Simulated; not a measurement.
# SrIr2: a trial structure relaxed, part 2 of 2

Where does SrIr2 go from the start given, MoSi2 (C11b) type (I4/mmm, No. 139)?

DFT PBE, scalar-relativistic, plane waves, PAW.

### Step 4. Relaxing cell and atoms

File input.yaml:

```yaml
crystal:
  lattice:
    - [-1.7665886654, 1.7665886654, 5.3894077354]
    - [1.7665886654, -1.7665886654, 5.3894077354]
    - [1.7665886654, 1.7665886654, -5.3894077354]
  atoms:
    - { symbol: Sr, position: [0.0, 0.0, 0.0] }
    - { symbol: Ir, position: [0.7217853196, 0.7217853196, 0.0] }
    - { symbol: Ir, position: [0.2782146804, 0.2782146804, 0.0] }
basis:
  ecutwfc: 420
kpoints:
  mp_grid: { grid: [18, 18, 18] }
hamiltonian:
  xc: pbe
scf:
  occupations: { method: gaussian, width: 0.1 }
output:
  forces: true
  stress: true
  eigenvalues: true
relax:
  adjacent_minimum: "off"
  f_tol: 0.01
  max_steps: 80
  cell: { stress_tol: 0.05 }
```

Command:

```sh
> dft run input.yaml --threads 1 --pin off --max-ram 2560MiB --backend cpu --events-out ev --progress --plain --runs-dir out
```

What it wrote:

```text
Warning: RAYON_NUM_THREADS=1 ignored (pool sized by the plan → 1); use --threads N
basis.fft_grid_basis auto: the FFT boxes are laid along the combinations [[1, 0, 1], [0, 1, 1], [0, 0, 1]] of the cell's own vectors, 3.533, 3.533 and 5.940 Å long. The dense box has 24×24×40 points. Along the cell's own vectors, as sized, it would have 40×40×40, 2.78 times as many. Of the 16 symmetry operations that the crystal satisfies within crystal.symmetry.tolerance (time reversal apart; of a slab, those that keep its plane) the dense box along the cell's own vectors carries 16, and the one as laid loses 12 of those. basis.fft_grid_basis: typed keeps the cell's own vectors: state it where this run's energies or levels are differenced outside the engine with another run's, or held beside a run that keeps those vectors.
Engine: dft, x86_64-unknown-linux-gnu
Pseudopotentials: kind: paw
Pseudopotential: Sr, paw, valence charge 10, recommended cutoff 420 eV (normal), Sr.paw
Pseudopotential: Ir, paw, valence charge 17, recommended cutoff 420 eV (normal), Ir.paw
Functional definition: PBE
  parameter kappa = 0.804
  parameter beta = 0.06672455060314922
  exchange = pbe_x(kappa = kappa, mu = beta*pi^2/3)
  correlation = pbe_c(beta = beta)
Crystal: 3 atoms, lattice volume = 67.278 Å³
Basis set: ecut = 420 eV, 1299 PW (Γ), FFT grids on a1+a3, a2+a3, a3, exchange–correlation on 48×48×80 points (8 copies of the dense FFT grid, shifted against one another)
Bands: 27, of which v1, the nominal top of the filled ones, is band 22 counted from 1 (21 counted from 0)
Symmetry: 16 space group operations
Space group: I4/mmm (ITA 139), of the structure as read, at distance tolerance 4.1e-5 Å
k-points: 480 of 5832
Non-local potential: Sr, projectors of the file, l = 0: 3, l = 1: 2, l = 2: 2
Non-local potential: Ir, projectors of the file, l = 0: 3, l = 1: 2, l = 2: 2, l = 3: 1
PAW form: soft (Blöchl's): semilocal exchange-correlation on the pseudo side does not see the compensation charge
PAW one-centre angular grid: Sr, 110 points (default); XC on 64 Gauss nodes
PAW one-centre angular grid: Ir, 590 points (default); XC on 64 Gauss nodes
Initial density: superposition of atomic densities (neutral atoms: chi_scale 0, normalization atom), corrected by the library's trained network
Initial wavefunctions: pseudopotential atomic-orbital guess
Functional: x = pbe(κ = 0.804, μ = 0.2195149727645171), c = pbe(β = 0.06672455060314922)
SCF iter   1: F=—  HF=-27414.434451 eV  |F-HF|=—  |Δ(HF+E_count)|=         —  Δρ=6.72e-3  dr2=4.13e-2  ethr=1.77e-3  ⟨swp⟩=6.9  Hψ=63152  notcnv=0
preconditioner: auto → Kerker (q_TF=auto, 2.542 Å⁻¹)  [metal: Δε(μ)=0.005 eV  Ē_g=8.344 eV  σ=0.100 eV  W_gap=0.03  n_scr=24 (ndim 8)  ℏωp=23.1 eV  f_vac=0.000  D(μ)=2.79/eV (n_scr^D=24)]
SCF iter   2: F=—  HF=-27414.435111 eV  |F-HF|=—  |Δ(HF+E_count)|=   6.60e-4  Δρ=3.19e-3  dr2=7.47e-3  ethr=9.40e-5  ⟨swp⟩=1.3  Hψ=17182  notcnv=0  defer=1
SCF iter   3: F=—  HF=-27414.435077 eV  |F-HF|=—  |Δ(HF+E_count)|=   3.35e-5  Δρ=8.81e-4  dr2=1.04e-3  ethr=1.70e-5  ⟨swp⟩=1.8  Hψ=14699  notcnv=0  defer=1
SCF iter   4: F=—  HF=-27414.435098 eV  |F-HF|=—  |Δ(HF+E_count)|=   2.05e-5  Δρ=2.47e-4  dr2=9.81e-5  ethr=2.37e-6  ⟨swp⟩=1.9  Hψ=15021  notcnv=0  defer=1
SCF iter   5: F=—  HF=-27414.435101 eV  |F-HF|=—  |Δ(HF+E_count)|=   3.07e-6  Δρ=5.85e-5  dr2=5.73e-6  ethr=2.23e-7  ⟨swp⟩=2.1  Hψ=16399  notcnv=0  defer=1
SCF iter   6: F=—  HF=-27414.435101 eV  |F-HF|=—  |Δ(HF+E_count)|=   7.92e-8  Δρ=1.79e-5  dr2=2.92e-7  ethr=1.30e-8  ⟨swp⟩=2.1  Hψ=17937  notcnv=0  defer=1
SCF iter   7: F=-27414.435101 eV  HF=-27414.435101 eV  |F-HF|=3.09e-9  |Δ(HF+E_count)|=   5.90e-9  Δρ=3.92e-6  dr2=7.75e-9  ethr=2.27e-10  ⟨swp⟩=7.5  Hψ=59810  notcnv=0
SCF 1 converged in 7 iterations: F = -27414.435101 eV  dr2 = 7.75e-9
relax step   1: F+E_penalty+E_count = -27414.43510084 eV  Δ(F+E_penalty+E_count) = +0.000e0 eV  max|allowed force component| = 1.625e-1 eV/Å  Δτ_max = 0.0000 Å  P = -0.264 GPa  Ω = 67.278 Å³  (7 SCF iters, dr2 threshold 1.00e-7 eV, accepted)
Crystal: 3 atoms, lattice volume = 66.604 Å³
Initial density: handed on by an earlier stage of this run
Initial wavefunctions: those handed on with the density
iter 1 solved again at ethr=3.82e-5 eV; its pass at ethr=3.10e-3 eV (dr2=1.68e-2 eV) is discarded
SCF iter   1: F=—  HF=-27414.437803 eV  |F-HF|=—  |Δ(HF+E_count)|=         —  Δρ=3.69e-3  dr2=1.73e-2  ethr=3.82e-5  ⟨swp⟩=1.1  Hψ=66985  notcnv=0
preconditioner: auto → Kerker (q_TF=auto, 2.546 Å⁻¹)  [metal: Δε(μ)=0.001 eV  Ē_g=8.325 eV  σ=0.100 eV  W_gap=0.01  n_scr=24 (ndim 8)  ℏωp=23.2 eV  f_vac=0.000  D(μ)=3.09/eV (n_scr^D=32)]
SCF iter   2: F=—  HF=-27414.435454 eV  |F-HF|=—  |Δ(HF+E_count)|=   2.35e-3  Δρ=1.96e-3  dr2=6.82e-3  ethr=3.82e-5  ⟨swp⟩=1.0  Hψ=12960  notcnv=0
SCF iter   3: F=—  HF=-27414.434033 eV  |F-HF|=—  |Δ(HF+E_count)|=   1.42e-3  Δρ=4.60e-4  dr2=4.89e-4  ethr=1.55e-5  ⟨swp⟩=1.4  Hψ=13213  notcnv=0
SCF iter   4: F=—  HF=-27414.433912 eV  |F-HF|=—  |Δ(HF+E_count)|=   1.22e-4  Δρ=1.38e-4  dr2=1.68e-5  ethr=1.11e-6  ⟨swp⟩=2.5  Hψ=17809  notcnv=0
SCF iter   5: F=—  HF=-27414.433906 eV  |F-HF|=—  |Δ(HF+E_count)|=   5.81e-6  Δρ=3.79e-5  dr2=1.15e-6  ethr=3.81e-8  ⟨swp⟩=2.4  Hψ=19384  notcnv=0
SCF iter   6: F=-27414.433906 eV  HF=-27414.433906 eV  |F-HF|=3.09e-8  |Δ(HF+E_count)|=   3.69e-7  Δρ=9.55e-6  dr2=5.31e-8  ethr=6.82e-10  ⟨swp⟩=7.0  Hψ=57177  notcnv=0
SCF 2 converged in 6 iterations: F = -27414.433906 eV  dr2 = 5.31e-8
relax step   2: F+E_penalty+E_count = -27414.43390624 eV  Δ(F+E_penalty+E_count) = +1.195e-3 eV  max|allowed force component| = 2.637e-1 eV/Å  Δτ_max = 0.0271 Å  P = +0.096 GPa  Ω = 66.604 Å³  energy of the carried Pulay correction = +1.550e-4 eV  (6 SCF iters, dr2 threshold 3.00e-7 eV, rejected (line search))
Crystal: 3 atoms, lattice volume = 66.971 Å³
iter 1 solved again at ethr=1.12e-5 eV; its pass at ethr=3.10e-3 eV (dr2=4.94e-3 eV) is discarded
SCF iter   1: F=—  HF=-27414.439252 eV  |F-HF|=—  |Δ(HF+E_count)|=         —  Δρ=2.10e-3  dr2=4.83e-3  ethr=1.12e-5  ⟨swp⟩=2.3  Hψ=59381  notcnv=0
preconditioner: auto → Kerker (q_TF=auto, 2.544 Å⁻¹)  [metal: Δε(μ)=0.009 eV  Ē_g=8.344 eV  σ=0.100 eV  W_gap=0.05  n_scr=24 (ndim 8)  ℏωp=23.1 eV  f_vac=0.000  D(μ)=2.86/eV (n_scr^D=32)]
SCF iter   2: F=—  HF=-27414.438529 eV  |F-HF|=—  |Δ(HF+E_count)|=   7.23e-4  Δρ=1.11e-3  dr2=1.99e-3  ethr=1.10e-5  ⟨swp⟩=1.0  Hψ=12960  notcnv=0
SCF iter   3: F=—  HF=-27414.438089 eV  |F-HF|=—  |Δ(HF+E_count)|=   4.40e-4  Δρ=2.61e-4  dr2=1.60e-4  ethr=4.51e-6  ⟨swp⟩=1.8  Hψ=15153  notcnv=0
SCF iter   4: F=—  HF=-27414.438051 eV  |F-HF|=—  |Δ(HF+E_count)|=   3.83e-5  Δρ=7.46e-5  dr2=5.38e-6  ethr=3.63e-7  ⟨swp⟩=2.5  Hψ=18587  notcnv=0
SCF iter   5: F=—  HF=-27414.438048 eV  |F-HF|=—  |Δ(HF+E_count)|=   2.52e-6  Δρ=2.08e-5  dr2=2.97e-7  ethr=1.22e-8  ⟨swp⟩=2.3  Hψ=18150  notcnv=0
SCF iter   6: F=—  HF=-27414.438047 eV  |F-HF|=—  |Δ(HF+E_count)|=   7.68e-7  Δρ=4.60e-6  dr2=1.30e-8  ethr=6.76e-10  ⟨swp⟩=2.0  Hψ=18540  notcnv=0
SCF iter   7: F=—  HF=-27414.438047 eV  |F-HF|=—  |Δ(HF+E_count)|=   9.03e-9  Δρ=1.21e-6  dr2=1.08e-9  ethr=2.96e-11  ⟨swp⟩=2.2  Hψ=19903  notcnv=0
SCF iter   8: F=—  HF=-27414.438047 eV  |F-HF|=—  |Δ(HF+E_count)|=  4.73e-10  Δρ=2.79e-7  dr2=3.95e-11  ethr=2.46e-12  ⟨swp⟩=2.1  Hψ=17785  notcnv=0
SCF iter   9: F=-27414.438047 eV  HF=-27414.438047 eV  |F-HF|=1.46e-11  |Δ(HF+E_count)|=  2.18e-11  Δρ=4.99e-8  dr2=1.49e-12  ethr=1.00e-12  ⟨swp⟩=6.1  Hψ=61157  notcnv=0
SCF 3 converged in 9 iterations: F = -27414.438047 eV  dr2 = 1.49e-12
relax step   3: F+E_penalty+E_count = -27414.43804742 eV  Δ(F+E_penalty+E_count) = -2.947e-3 eV  max|allowed force component| = 2.730e-2 eV/Å  Δτ_max = 0.0098 Å  P = +0.068 GPa  Ω = 66.971 Å³  energy of the carried Pulay correction = +7.039e-5 eV  (9 SCF iters, accepted)
Crystal: 3 atoms, lattice volume = 67.025 Å³
iter 1 solved again at ethr=1.64e-7 eV; its pass at ethr=3.10e-3 eV (dr2=7.21e-5 eV) is discarded
SCF iter   1: F=—  HF=-27414.438168 eV  |F-HF|=—  |Δ(HF+E_count)|=         —  Δρ=2.90e-4  dr2=7.15e-5  ethr=1.64e-7  ⟨swp⟩=3.0  Hψ=67219  notcnv=0
preconditioner: auto → Kerker (q_TF=auto, 2.543 Å⁻¹)  [metal: Δε(μ)=0.000 eV  Ē_g=8.333 eV  σ=0.100 eV  W_gap=0.00  n_scr=24 (ndim 8)  ℏωp=23.1 eV  f_vac=0.000  D(μ)=2.92/eV (n_scr^D=32)]
SCF iter   2: F=—  HF=-27414.438155 eV  |F-HF|=—  |Δ(HF+E_count)|=   1.28e-5  Δρ=1.60e-4  dr2=3.13e-5  ethr=1.63e-7  ⟨swp⟩=1.0  Hψ=12960  notcnv=0
SCF iter   3: F=—  HF=-27414.438147 eV  |F-HF|=—  |Δ(HF+E_count)|=   8.11e-6  Δρ=3.16e-5  dr2=1.93e-6  ethr=7.10e-8  ⟨swp⟩=1.8  Hψ=14353  notcnv=0
SCF iter   4: F=—  HF=-27414.438147 eV  |F-HF|=—  |Δ(HF+E_count)|=   3.72e-7  Δρ=1.10e-5  dr2=1.55e-7  ethr=4.38e-9  ⟨swp⟩=2.2  Hψ=17203  notcnv=0
iter 5 did not close the SCF: its close was put off for the readings that it lacked (scf_convergence_deferred on its scf_iter line)
SCF iter   5: F=-27414.438147 eV  HF=-27414.438147 eV  |F-HF|=4.18e-10  |Δ(HF+E_count)|=   2.92e-9  Δρ=3.38e-6  dr2=7.85e-9  ethr=3.53e-10  ⟨swp⟩=2.2  Hψ=18784  notcnv=0
SCF iter   6: F=-27414.438147 eV  HF=-27414.438147 eV  |F-HF|=2.55e-11  |Δ(HF+E_count)|=   1.17e-9  Δρ=9.72e-7  dr2=6.21e-10  ethr=1.78e-11  ⟨swp⟩=2.1  Hψ=40249  notcnv=0
SCF 4 converged in 6 iterations: F = -27414.438147 eV  dr2 = 6.21e-10
relax step   4: F+E_penalty+E_count = -27414.43814660 eV  Δ(F+E_penalty+E_count) = -9.917e-5 eV  max|allowed force component| = 6.665e-3 eV/Å  Δτ_max = 0.0018 Å  P = -0.043 GPa  Ω = 67.025 Å³  energy of the carried Pulay correction = +5.801e-5 eV  (6 SCF iters, dr2 threshold 1.18e-7 eV, accepted)
Crystal: 3 atoms, lattice volume = 67.005 Å³
iter 1 solved again at ethr=9.83e-9 eV; its pass at ethr=3.10e-3 eV (dr2=4.33e-6 eV) is discarded
SCF iter   1: F=—  HF=-27414.438157 eV  |F-HF|=—  |Δ(HF+E_count)|=         —  Δρ=5.14e-5  dr2=4.17e-6  ethr=9.83e-9  ⟨swp⟩=2.0  Hψ=63621  notcnv=0
preconditioner: auto → Kerker (q_TF=auto, 2.544 Å⁻¹)  [metal: Δε(μ)=0.001 eV  Ē_g=8.335 eV  σ=0.100 eV  W_gap=0.00  n_scr=24 (ndim 8)  ℏωp=23.1 eV  f_vac=0.000  D(μ)=2.92/eV (n_scr^D=32)]
SCF iter   2: F=—  HF=-27414.438156 eV  |F-HF|=—  |Δ(HF+E_count)|=   1.34e-6  Δρ=2.37e-5  dr2=1.14e-6  ethr=9.48e-9  ⟨swp⟩=1.0  Hψ=12975  notcnv=0
SCF iter   3: F=—  HF=-27414.438156 eV  |F-HF|=—  |Δ(HF+E_count)|=   2.08e-7  Δρ=5.07e-6  dr2=7.55e-8  ethr=2.59e-9  ⟨swp⟩=1.2  Hψ=13119  notcnv=0
iter 4 did not close the SCF: its close was put off for the readings that it lacked (scf_convergence_deferred on its scf_iter line)
SCF iter   4: F=-27414.438155 eV  HF=-27414.438155 eV  |F-HF|=3.02e-9  |Δ(HF+E_count)|=   2.01e-8  Δρ=2.03e-6  dr2=5.10e-9  ethr=1.72e-10  ⟨swp⟩=1.9  Hψ=13865  notcnv=0
iter 5 did not close the SCF: its close was put off for the readings that it lacked (scf_convergence_deferred on its scf_iter line)
SCF iter   5: F=-27414.438155 eV  HF=-27414.438155 eV  |F-HF|=8.00e-11  |Δ(HF+E_count)|=   1.54e-9  Δρ=6.56e-7  dr2=3.48e-10  ethr=1.16e-11  ⟨swp⟩=2.1  Hψ=19287  notcnv=0
SCF iter   6: F=-27414.438155 eV  HF=-27414.438155 eV  |F-HF|=1.46e-11  |Δ(HF+E_count)|=  1.46e-11  Δρ=1.47e-7  dr2=1.60e-11  ethr=1.00e-12  ⟨swp⟩=2.0  Hψ=37934  notcnv=0
SCF 5 converged in 6 iterations: F = -27414.438155 eV  dr2 = 1.60e-11
relax step   5: F+E_penalty+E_count = -27414.43815548 eV  Δ(F+E_penalty+E_count) = -8.882e-6 eV  max|allowed force component| = 1.318e-3 eV/Å  Δτ_max = 0.0002 Å  P = +0.009 GPa  Ω = 67.005 Å³  energy of the carried Pulay correction = +6.256e-5 eV  (6 SCF iters, dr2 threshold 8.35e-9 eV, accepted)
Initial wavefunctions: pseudopotential atomic-orbital guess (no wavefunctions were taken with the density)
iter 1 solved again at ethr=3.36e-6 eV; its pass at ethr=3.10e-3 eV (dr2=1.48e-3 eV) is discarded
SCF iter   1: F=—  HF=-27414.438063 eV  |F-HF|=—  |Δ(HF+E_count)|=         —  Δρ=1.64e-5  dr2=3.53e-8  ethr=3.36e-6  ⟨swp⟩=3.1  Hψ=95980  notcnv=0
eigensolver tolerance schedule: the retry pair's looser diagonalisation over-reported the residual by 41900.29 of it (diagonalisation noise at an unbounded share of the residual, at the tolerance the schedule requests for it); recorded, not acted on — ethr = c·dr2/N_el stays at c = 1.0e-1
SCF iter   2: F=—  HF=-27414.438061 eV  |F-HF|=—  |Δ(HF+E_count)|=   2.16e-6  Δρ=8.32e-6  dr2=7.77e-9  ethr=8.02e-11  ⟨swp⟩=4.0  Hψ=36040  notcnv=0
SCF iter   3: F=—  HF=-27414.438061 eV  |F-HF|=—  |Δ(HF+E_count)|=   2.53e-9  Δρ=2.59e-6  dr2=7.26e-10  ethr=1.77e-11  ⟨swp⟩=2.4  Hψ=23566  notcnv=0
iter 4 did not close the SCF: its close was put off for the readings that it lacked (scf_convergence_deferred on its scf_iter line)
SCF iter   4: F=-27414.438061 eV  HF=-27414.438061 eV  |F-HF|=3.64e-12  |Δ(HF+E_count)|=  5.02e-10  Δρ=2.01e-7  dr2=1.11e-11  ethr=1.65e-12  ⟨swp⟩=2.0  Hψ=21745  notcnv=0
iter 5 did not close the SCF: its close was put off for the readings that it lacked (scf_convergence_deferred on its scf_iter line)
SCF iter   5: F=-27414.438061 eV  HF=-27414.438061 eV  |F-HF|=1.09e-11  |Δ(HF+E_count)|=  3.64e-12  Δρ=4.20e-8  dr2=1.85e-12  ethr=1.00e-12  ⟨swp⟩=1.0  Hψ=12960  notcnv=0
iter 6 did not close the SCF: its close was put off for the readings that it lacked (scf_convergence_deferred on its scf_iter line)
SCF iter   6: F=-27414.438061 eV  HF=-27414.438061 eV  |F-HF|=3.64e-12  |Δ(HF+E_count)|=  7.28e-12  Δρ=1.33e-8  dr2=3.98e-13  ethr=1.00e-12  ⟨swp⟩=1.0  Hψ=12960  notcnv=0
iter 7 did not close the SCF: its close was put off for the readings that it lacked (scf_convergence_deferred on its scf_iter line)
SCF iter   7: F=-27414.438061 eV  HF=-27414.438061 eV  |F-HF|=7.28e-12  |Δ(HF+E_count)|=  3.64e-12  Δρ=7.54e-9  dr2=5.18e-14  ethr=1.00e-12  ⟨swp⟩=1.0  Hψ=12960  notcnv=0
SCF iter   8: F=-27414.438061 eV  HF=-27414.438061 eV  |F-HF|=0.00e0  |Δ(HF+E_count)|=  3.64e-12  Δρ=2.71e-9  dr2=5.70e-15  ethr=1.00e-12  ⟨swp⟩=3.0  Hψ=40094  notcnv=0
SCF 6 converged in 8 iterations: F = -27414.438061 eV  dr2 = 5.70e-15
relax step   6: F+E_penalty+E_count = -27414.43806092 eV  Δ(F+E_penalty+E_count) = +9.456e-5 eV  max|allowed force component| = 1.352e-3 eV/Å  Δτ_max = 0.0000 Å  P = +0.011 GPa  Ω = 67.005 Å³  stress off target by 2.07e-2 GPa  SCF on the basis re-selected at this cell (its energy is not comparable with the rows above)  (8 SCF iters)
basis re-selected at this cell: Δ(F+E_penalty+E_count) = +9.456e-5 eV, ΔP = +0.002 GPa vs the last step (what re-selecting the basis moved, of the pressure what is left beyond the Pulay correction that the steps carried, after the strain that the cell walked since its last selection, with what the two solves' SCF thresholds leave and, on support functions, any second-order correction that the steps lacked; it is no measure of the basis error at this ecutwfc). This SCF's stress stands 2.07e-2 GPa from its target on what of the cell is left free (relax.cell.stress_tol is 5.00e-2 GPa) and its largest allowed force component is 1.35e-3 eV/Å (relax.f_tol is 1.00e-2 eV/Å): within both
SCF converged after 8 iterations
Free energy (F): -27414.438061 eV
Harris-Foulkes:  -27414.438061 eV  (|F-HF|=0.00e0)
Internal energy: -27414.423467 eV  (E = F + TS)
E sigma→0 (E₀):  -27414.430764 eV
Entropy (-TS):   -0.014594 eV (-4.865 meV/atom)
Fermi energy:    14.699175 eV
--- Per-component energies (eV) ---
  E_band       = -537.780510
  E_kinetic    = 1489.403241
  E_local      = -4801.782411  (includes V_loc(G=0)·N_el)
  E_nonlocal   = 351.541260
  E_hartree    = 1844.272187
  E_xc         = -707.313693
  E_vxc        = -759.502583  (∫ρ·V_xc dr)
  E_paw        = -21142.423189  (= ΣΔE_a)
  E_vpaw       = -505.984526  (= ΣTr[D̂ρ^β])
  E_aug_tail   = 0.000130  (compensation charges beyond the density's cutoff)
  E_ewald      = -4448.120992
  E_smearing   = -0.014594  (= −TS)
  E_closure    = 0.000000  (closes the sum)
  Σ components = -27414.438061   (vs F -27414.438061, Δ=0.00e0)
--- Forces (eV/Å), atoms counted from 1 ---
  atom   1  Sr     0.00000000     0.00000000     0.00000000
  atom   2  Ir     0.00000000    -0.00000000    -0.00135244
  atom   3  Ir     0.00000000     0.00000000     0.00135244
  max |Σ_I F_I| component: 3.47e-18 eV/Å
--- Stress (GPa, compression-positive) ---
        0.020688      -0.000000       0.000000
       -0.000000       0.020688       0.000000
        0.000000       0.000000      -0.008924
  P = ⅓ Tr σ = 0.0108 GPa (0.108 kbar)
--- Band table (eV; the first three rows and the last of 480) ---
  k-point 0: bands = ["-77.1631", "-77.0700", "-34.3947", "-34.3947", "-33.8473", "-33.8004", "-33.8004", "-33.7953", "-20.6649", "-2.6870", "-2.4850", "-2.4850", "6.9653", "8.9559", "9.7688", "11.1714", "12.2140", "12.2140", "12.7484", "13.8331", "13.8331", "15.0467", "15.2304", "15.2355", "16.8397", "17.2995", "18.8648"]
  k-point 1: bands = ["-77.1617", "-77.0714", "-34.3974", "-34.3775", "-33.8444", "-33.8443", "-33.7987", "-33.7732", "-20.6615", "-2.6822", "-2.5060", "-2.5027", "7.0757", "9.0327", "9.7895", "11.1450", "12.1498", "12.3989", "12.5680", "13.7405", "13.8385", "15.0921", "15.3072", "15.3519", "16.8650", "17.0335", "18.7330"]
  k-point 2: bands = ["-77.1576", "-77.0753", "-34.4054", "-34.3281", "-33.9155", "-33.8361", "-33.7939", "-33.7651", "-20.6518", "-2.6685", "-2.5645", "-2.5531", "7.3927", "9.2607", "9.8624", "11.1477", "11.9847", "12.1131", "12.8409", "13.5200", "13.8531", "15.1589", "15.5166", "15.5961", "16.5250", "16.9891", "18.3814"]
  k-point 479: bands = ["-77.1631", "-77.0700", "-34.3947", "-34.3947", "-33.8476", "-33.8003", "-33.8003", "-33.7952", "-20.6625", "-2.7468", "-2.4812", "-2.4812", "7.4832", "8.9254", "9.7731", "11.6599", "12.0119", "12.0294", "12.0294", "12.5575", "13.8102", "13.8102", "15.4318", "16.5520", "17.2656", "18.9599", "21.1543"]
--- Relaxed structure (5 steps of the walk, 4 accepted, 1 SCFs on fresh bases) ---
  F+E_penalty+E_count = -27414.43806092 eV   max|allowed force component| = 1.352e-3 eV/Å   (the final SCF, on the basis selected at the relaxed cell)
  cell:  # Å, volume = 67.0049 Å³
    - [-1.759801226967512, 1.759801226967512, 5.409029256961786]
    - [1.759801226967512, -1.759801226967512, 5.409029256961786]
    - [1.759801226967512, 1.759801226967512, -5.409029256961786]
  atoms:
    - { symbol: Sr, position: [-6.705759554765108e-21, -6.705759554765119e-21, -1.4550157397370498e-35] }
    - { symbol: Ir, position: [0.7207319753387311, 0.7207319753387311, 6.865784033880875e-36] }
    - { symbol: Ir, position: [0.27926802466126877, 0.27926802466126877, 3.718988465903655e-36] }
```

Run time: 5.5 min. Hardware: 1 thread of Intel Xeon Platinum 8259CL at 2.50GHz (Skylake/Cascade Lake), shared host; peak memory 0.91 GiB.

Relaxation path:

| step | E - E(step 1) (eV/cell) | largest force component (eV/Å) | pressure (GPa) | volume (Å³) |
| --- | --- | --- | --- | --- |
| 1 | 0.0000 | 0.1625 | -0.26 | 67.28 |
| 2 | 0.0012 | 0.2637 | 0.10 | 66.60 |
| 3 | -0.0029 | 0.0273 | 0.07 | 66.97 |
| 4 | -0.0030 | 0.0067 | -0.04 | 67.02 |
| 5 | -0.0031 | 0.0013 | 0.01 | 67.00 |
| 6 | -0.0030 | 0.0014 | 0.01 | 67.00 |

Step 1 is the start. Step 6 repeats the geometry before it on a plane-wave basis chosen anew for that cell, so its energy need not be comparable with the rows above. Step 2 was tried and not accepted.

Lengths and angles in the start's conventional setting:

|  | before | after | change |
| --- | --- | --- | --- |
| a (Å) | 3.533 | 3.520 | -0.4 % |
| b (Å) | 3.533 | 3.520 | -0.4 % |
| c (Å) | 10.779 | 10.818 | +0.4 % |
| volume (Å³/atom) | 22.43 | 22.33 | -0.4 % |
| shortest distance (Å) | 2.571 | 2.568 | -0.1 % |
| space group (0.01 Å) | I4/mmm | I4/mmm | same |

The run keeps the 16 symmetry operations of the start, so it could not have lowered the symmetry.

### Step 5. Results

The summary covers parts 1 to 2. Changes of volume or cell count from the first structure of part 1.

Formation energies count from the elements, computed with the same settings in runs not shown here.

| quantity | value |
| --- | --- |
| cell (conventional) | a = 3.520 Å, b = 3.520 Å, c = 10.818 Å, α = 90.00°, β = 90.00°, γ = 90.00° |
| space group | I4/mmm (No. 139) |
| volume | 22.33 Å³/atom |
| gap on the mesh | none (metal) |
| formation energy from the elements | +0.139 eV/atom |

In words: The space group stayed I4/mmm, and from the first guess the volume went from 19.81 to 22.33 Å³/atom. The formation energy of +0.14 eV/atom is positive, so the elements lie lower than this structure; another structure of the compound can lie lower. Spin-orbit coupling is left out for Ir.
